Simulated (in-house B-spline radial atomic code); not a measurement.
# Tc²⁴⁺: excited configurations

Aim: the energies of several excited configurations of Tc²⁴⁺ above a reference configuration, each from its own self-consistent run.

The numbers are computed with in-house B-spline radial atomic code version 1 (Dirac-Hartree-Fock, average of configuration, Fermi nucleus, basis-set limit), except any that are marked as measured or tabulated.

### 1 The system

```
element       : technetium (Z = 43)
charge        : +24
electrons     : 19
configuration : [Ar] 3d1
Hamiltonian   : Dirac-Coulomb
nucleus       : Fermi, rms radius 4.411 fm
```

Outer shells as boxes (Hund's rule):

[Ar] 3d1
```
[Ar] core
3d [↑ ][  ][  ][  ][  ]
```

The boxes draw the filling by Hund's rule, which heavy ions in jj coupling don't follow; these runs average over all states of the configuration.

Settings of the run:

```ini
Z = 43
electrons = 19.0
configuration = [Ar] 3d1
hamiltonian = dirac
method = hf
spin_polarised = False
nucleus = fermi
rms_radius = 4.411169945885085
mass_number = 97
atomic_mass = 96.90636072
speed_of_light = 137.035999084
```

This reference run was done before. Its total energy is -3925.425645 hartree, and its levels are (the highest eight at most):

| orbital | occupation | energy (eV) | <r> (bohr) |
| --- | --- | --- | --- |
| 2s1/2 | 2 | -4106.96 | 0.1476 |
| 2p1/2 | 2 | -3861.08 | 0.1259 |
| 2p3/2 | 4 | -3740.66 | 0.1303 |
| 3s1/2 | 2 | -1415.48 | 0.3775 |
| 3p1/2 | 2 | -1318.48 | 0.3656 |
| 3p3/2 | 4 | -1292.41 | 0.3730 |
| 3d3/2 | 0.4 | -1167.97 | 0.3315 |
| 3d5/2 | 0.6 | -1162.54 | 0.3337 |

### 2 [Ar] 4d1

The settings differ from step 1 so:

```diff
@@ -2,3 +2,3 @@
 electrons = 19.0
-configuration = [Ar] 3d1
+configuration = [Ar] 4d1
 hamiltonian = dirac
```

Results of the run (chosen fields of its result record, rounded):

```text
status: converged
scf [iteration, energy, orbital gradient]:
  - [1, -3883.19137292, 3.97]
  - [2, -3904.54801254, 0.268]
  - [3, -3904.67548545, 0.123]
  - [4, -3904.70204053, 0.0569]
  - [5, -3904.70905544, 0.00457]
  - [6, -3904.70910421, 7.67e-05]
  - [7, -3904.70910422, 1.24e-06]
  - [8, -3904.70910422, 6.5e-08]
energy [hartree]: {"total": -3904.70910422, "kinetic": 4071.94210703, "nuclear": -8679.61153553, "coulomb": 794.343864854, "exact_exchange": -91.3835405731}
breit [hartree]: {"gaunt": 2.786145, "retardation": -0.2676364, "frequency_dependence": -0.01959323}
qed [hartree]: {"self_energy": 1.971606, "uehling": -0.2292242, "wichmann_kroll": 0.00360628}
recoil [hartree]: 0.0165934
total_with_corrections [hartree]: -3900.44760733
orbitals [hartree, bohr; first row names the columns]:
  - ["name", "occ", "eps", "<r>"]
  - ["1s1/2", 2.0, -817.40209, 0.034277]
  - ["2s1/2", 2.0, -152.37534, 0.1475]
  - ["2p1/2", 2.0, -143.35592, 0.12573]
  - ["2p3/2", 4.0, -138.92526, 0.13018]
  - ["3s1/2", 2.0, -52.874187, 0.375]
  - ["3p1/2", 2.0, -49.316579, 0.36279]
  - ["3p3/2", 4.0, -48.341832, 0.37011]
  - ["4d3/2", 0.4, -22.071796, 0.73364]
  - ["4d5/2", 0.6, -22.005771, 0.73628]
sum_r [bohr^k]: {"-1": 201.8529, "1": 4.826982, "2": 2.048246}
energy_minus_base [hartree]: 20.7165411
energy_minus_base_with_corrections [hartree]: 20.7118331
```

It took 0.65 s on 1 thread, shared host.

energy_minus_base is the energy less that of the reference run.

### 3 Run with [Ne] 3s2 3p5 3d1 6f1

The settings differ from step 2 so:

```diff
@@ -2,3 +2,3 @@
 electrons = 19.0
-configuration = [Ar] 4d1
+configuration = [Ne] 3s2 3p5 3d1 6f1
 hamiltonian = dirac
```

Results of the run:

```text
status: converged
scf [iteration, energy, orbital gradient]:
  - [1, -3863.47976956, 4.32]
  - [2, -3886.35850185, 0.352]
  - [3, -3886.53860513, 0.158]
  - [4, -3886.5753249, 0.0712]
  - [5, -3886.58466204, 0.0073]
  - [6, -3886.58475069, 8.01e-05]
  - [7, -3886.5847507, 1.62e-06]
  - [8, -3886.5847507, 6.66e-08]
energy [hartree]: {"total": -3886.5847507, "kinetic": 4052.72706473, "nuclear": -8628.81276506, "coulomb": 778.078780992, "exact_exchange": -88.5778313577}
breit [hartree]: {"gaunt": 2.753611, "retardation": -0.2628524, "frequency_dependence": -0.01908213}
qed [hartree]: {"self_energy": 1.970825, "uehling": -0.2292563, "wichmann_kroll": 0.003606664}
recoil [hartree]: 0.01653382
total_with_corrections [hartree]: -3882.35136508
orbitals [hartree, bohr; first row names the columns]:
  - ["name", "occ", "eps", "<r>"]
  - ["1s1/2", 2.0, -818.48256, 0.034272]
  - ["2s1/2", 2.0, -153.09493, 0.14743]
  - ["2p1/2", 2.0, -144.10579, 0.12586]
  - ["2p3/2", 4.0, -139.66689, 0.13032]
  - ["3s1/2", 2.0, -53.393718, 0.37497]
  - ["3p1/2", 1.6667, -50.028808, 0.36222]
  - ["3p3/2", 3.3333, -49.055444, 0.36948]
  - ["3d3/2", 0.4, -44.556138, 0.32755]
  - ["3d5/2", 0.6, -44.352447, 0.3297]
  - ["6f5/2", 0.42857, -8.9322953, 1.8553]
  - ["6f7/2", 0.57143, -8.9262546, 1.8569]
sum_r [bohr^k]: {"-1": 200.6715, "1": 5.906712, "2": 5.309979}
energy_minus_base [hartree]: 38.8408946
energy_minus_base_with_corrections [hartree]: 38.8080753
```

Wall time 1.4 s (1 thread, shared host).

Radial density 4πr²n(r) and radial functions P(r) = rR(r):

| r (bohr) | 4πr²n | 3p3/2 | 3d5/2 | 6f7/2 |
| --- | --- | --- | --- | --- |
| 0.00289 | 5.804 | 0.0088 | 0.0001 | 0.0000 |
| 0.00434 | 11.09 | 0.0191 | 0.0002 | 0.0000 |
| 0.00652 | 19.93 | 0.0408 | 0.0006 | 0.0000 |
| 0.00978 | 32.56 | 0.0847 | 0.0020 | 0.0000 |
| 0.0147 | 46.53 | 0.1703 | 0.0064 | 0.0000 |
| 0.0220 | 54.81 | 0.3222 | 0.0192 | 0.0002 |
| 0.0331 | 51.79 | 0.5659 | 0.0559 | 0.0007 |
| 0.0497 | 46.62 | 0.8693 | 0.1511 | 0.0030 |
| 0.0746 | 57.10 | 1.0692 | 0.3695 | 0.0120 |
| 0.112 | 64.40 | 0.8208 | 0.7846 | 0.0433 |
| 0.168 | 38.51 | -0.1527 | 1.3639 | 0.1336 |
| 0.252 | 25.23 | -1.4234 | 1.7882 | 0.3274 |
| 0.379 | 25.77 | -1.7833 | 1.5576 | 0.5414 |
| 0.568 | 6.737 | -0.9376 | 0.7506 | 0.3293 |
| 0.853 | 0.4649 | -0.1749 | 0.1482 | -0.4968 |
| 1.28 | 0.06674 | -0.0076 | 0.0077 | -0.2587 |
| 1.92 | 0.8253 | 0.0000 | 0.0001 | 0.9081 |
| 2.88 | 0.1416 | 0.0000 | 0.0000 | 0.3768 |
| 4.33 | 0.0001742 | 0.0000 | 0.0000 | 0.0132 |
| 6.50 | 2.656e-10 | 0.0000 | 0.0000 | 0.0000 |

Clear maxima of the radial density (full grid of the record): 0.022, 0.11, 0.31, 1.9 bohr.

### 4 [Ar] 4p1

The settings differ from step 3 so:

```diff
@@ -2,3 +2,3 @@
 electrons = 19.0
-configuration = [Ne] 3s2 3p5 3d1 6f1
+configuration = [Ar] 4p1
 hamiltonian = dirac
```

Results of the run:

```text
status: converged
scf [iteration, energy, orbital gradient]:
  - [1, -3885.58632793, 3.97]
  - [2, -3906.5294384, 0.29]
  - [3, -3906.72296314, 0.13]
  - [4, -3906.76174465, 0.0588]
  - [5, -3906.77139386, 0.0058]
  - [6, -3906.77149948, 9.57e-05]
  - [7, -3906.77149949, 1.49e-06]
  - [8, -3906.77149949, 7.02e-08]
energy [hartree]: {"total": -3906.77149949, "kinetic": 4074.36954434, "nuclear": -8683.57945486, "coulomb": 793.949426507, "exact_exchange": -91.5110154722}
breit [hartree]: {"gaunt": 2.795042, "retardation": -0.2689681, "frequency_dependence": -0.01977119}
qed [hartree]: {"self_energy": 1.971955, "uehling": -0.2292236, "wichmann_kroll": 0.003606314}
recoil [hartree]: 0.01662515
total_with_corrections [hartree]: -3902.50223332
orbitals [hartree, bohr; first row names the columns]:
  - ["name", "occ", "eps", "<r>"]
  - ["1s1/2", 2.0, -817.34701, 0.034279]
  - ["2s1/2", 2.0, -152.41693, 0.14751]
  - ["2p1/2", 2.0, -143.39123, 0.12573]
  - ["2p3/2", 4.0, -138.96241, 0.13018]
  - ["3s1/2", 2.0, -52.909901, 0.37486]
  - ["3p1/2", 2.0, -49.360585, 0.36255]
  - ["3p3/2", 4.0, -48.384753, 0.36987]
  - ["4p1/2", 0.33333, -24.306284, 0.74165]
  - ["4p3/2", 0.66667, -23.986553, 0.75213]
sum_r [bohr^k]: {"-1": 201.9451, "1": 4.838715, "2": 2.061202}
energy_minus_base [hartree]: 18.6541458
energy_minus_base_with_corrections [hartree]: 18.6572071
```

Wall time 0.49 s (1 thread, shared host).

### 5 Run with [Ne] 3s2 3p5 3d1 5s1

The settings differ from step 4 so:

```diff
@@ -2,3 +2,3 @@
 electrons = 19.0
-configuration = [Ar] 4p1
+configuration = [Ne] 3s2 3p5 3d1 5s1
 hamiltonian = dirac
```

Results of the run:

```text
status: converged
scf [iteration, energy, orbital gradient]:
  - [1, -3870.0878745, 4.31]
  - [2, -3892.78564679, 0.352]
  - [3, -3892.97851594, 0.158]
  - [4, -3893.01751864, 0.0705]
  - [5, -3893.02731121, 0.00755]
  - [6, -3893.02741196, 6.6e-05]
  - [7, -3893.02741197, 1.15e-06]
  - [8, -3893.02741197, 3.16e-08]
energy [hartree]: {"total": -3893.02741197, "kinetic": 4059.62786204, "nuclear": -8647.56093728, "coulomb": 783.597200185, "exact_exchange": -88.6915369127}
breit [hartree]: {"gaunt": 2.758425, "retardation": -0.2634488, "frequency_dependence": -0.01905418}
qed [hartree]: {"self_energy": 1.974312, "uehling": -0.2296284, "wichmann_kroll": 0.003612469}
recoil [hartree]: 0.0165623
total_with_corrections [hartree]: -3888.78663238
orbitals [hartree, bohr; first row names the columns]:
  - ["name", "occ", "eps", "<r>"]
  - ["1s1/2", 2.0, -818.11145, 0.034272]
  - ["2s1/2", 2.0, -152.78848, 0.14744]
  - ["2p1/2", 2.0, -143.78194, 0.12588]
  - ["2p3/2", 4.0, -139.3449, 0.13034]
  - ["3s1/2", 2.0, -53.140312, 0.37497]
  - ["3p1/2", 1.6667, -49.761883, 0.36236]
  - ["3p3/2", 3.3333, -48.789374, 0.36963]
  - ["3d3/2", 0.4, -44.280268, 0.32775]
  - ["3d5/2", 0.6, -44.076959, 0.3299]
  - ["5s1/2", 1.0, -15.371788, 1.2259]
sum_r [bohr^k]: {"-1": 201.1075, "1": 5.277419, "2": 3.077728}
energy_minus_base [hartree]: 32.3982333
energy_minus_base_with_corrections [hartree]: 32.372808
```

Wall time 0.83 s (1 thread, shared host).

### 6 [Ar] 7f1

The settings differ from step 5 so:

```diff
@@ -2,3 +2,3 @@
 electrons = 19.0
-configuration = [Ne] 3s2 3p5 3d1 5s1
+configuration = [Ar] 7f1
 hamiltonian = dirac
```

Results of the run:

```text
status: converged
scf [iteration, energy, orbital gradient]:
  - [1, -3867.6183478, 3.98]
  - [2, -3889.08739267, 0.266]
  - [3, -3889.19254542, 0.123]
  - [4, -3889.21483927, 0.0569]
  - [5, -3889.22086181, 0.00425]
  - [6, -3889.22089636, 5.39e-05]
  - [7, -3889.22089637, 1.12e-06]
  - [8, -3889.22089637, 3.36e-08]
energy [hartree]: {"total": -3889.22089637, "kinetic": 4056.43749498, "nuclear": -8629.35569925, "coulomb": 774.887175021, "exact_exchange": -91.1898671169}
breit [hartree]: {"gaunt": 2.781089, "retardation": -0.266366, "frequency_dependence": -0.01961334}
qed [hartree]: {"self_energy": 1.971987, "uehling": -0.2292651, "wichmann_kroll": 0.003606926}
recoil [hartree]: 0.01659706
total_with_corrections [hartree]: -3884.96286139
orbitals [hartree, bohr; first row names the columns]:
  - ["name", "occ", "eps", "<r>"]
  - ["1s1/2", 2.0, -818.58328, 0.034277]
  - ["2s1/2", 2.0, -153.51504, 0.14744]
  - ["2p1/2", 2.0, -144.50715, 0.12568]
  - ["2p3/2", 4.0, -140.0737, 0.13012]
  - ["3s1/2", 2.0, -53.836633, 0.37419]
  - ["3p1/2", 2.0, -50.287501, 0.36186]
  - ["3p3/2", 4.0, -49.307492, 0.36912]
  - ["7f5/2", 0.42857, -6.541826, 2.6232]
  - ["7f7/2", 0.57143, -6.5379275, 2.625]
sum_r [bohr^k]: {"-1": 200.6841, "1": 6.70809, "2": 9.211001}
energy_minus_base [hartree]: 36.2047489
energy_minus_base_with_corrections [hartree]: 36.196579
```

It took 0.99 s on 1 thread, shared host.

### 7 The excitation energies

| net move | configuration | energy above the reference (eV) | with Breit, QED, recoil (eV) | largest <r> (bohr) |
| --- | --- | --- | --- | --- |
| 3d → 4p | [Ar] 4p1 | 507.61 | 507.69 | 0.752 |
| 3d → 4d | [Ar] 4d1 | 563.73 | 563.60 | 0.736 |
| 3p → 5s | [Ne] 3s2 3p5 3d1 5s1 | 881.60 | 880.91 | 1.23 |
| 3d → 7f | [Ar] 7f1 | 985.18 | 984.96 | 2.62 |
| 3p → 6f | [Ne] 3s2 3p5 3d1 6f1 | 1056.91 | 1056.02 | 1.86 |

Quantum defects of the promoted electron, δ = n − ζ/√(−2ε) with ζ = 25 and ε its orbital energy in hartree:

| promotion | δ |
| --- | --- |
| 3d → 4p | 0.399 |
| 3d → 4d | 0.234 |
| 3p → 5s | 0.491 |
| 3d → 7f | 0.087 |
| 3p → 6f | 0.084 |

What this shows: The lowest of them is 3d → 4p at 507.61 eV and the highest 3p → 6f at 1056.91 eV. These are averages over configurations, without correlation, not spectroscopic levels.
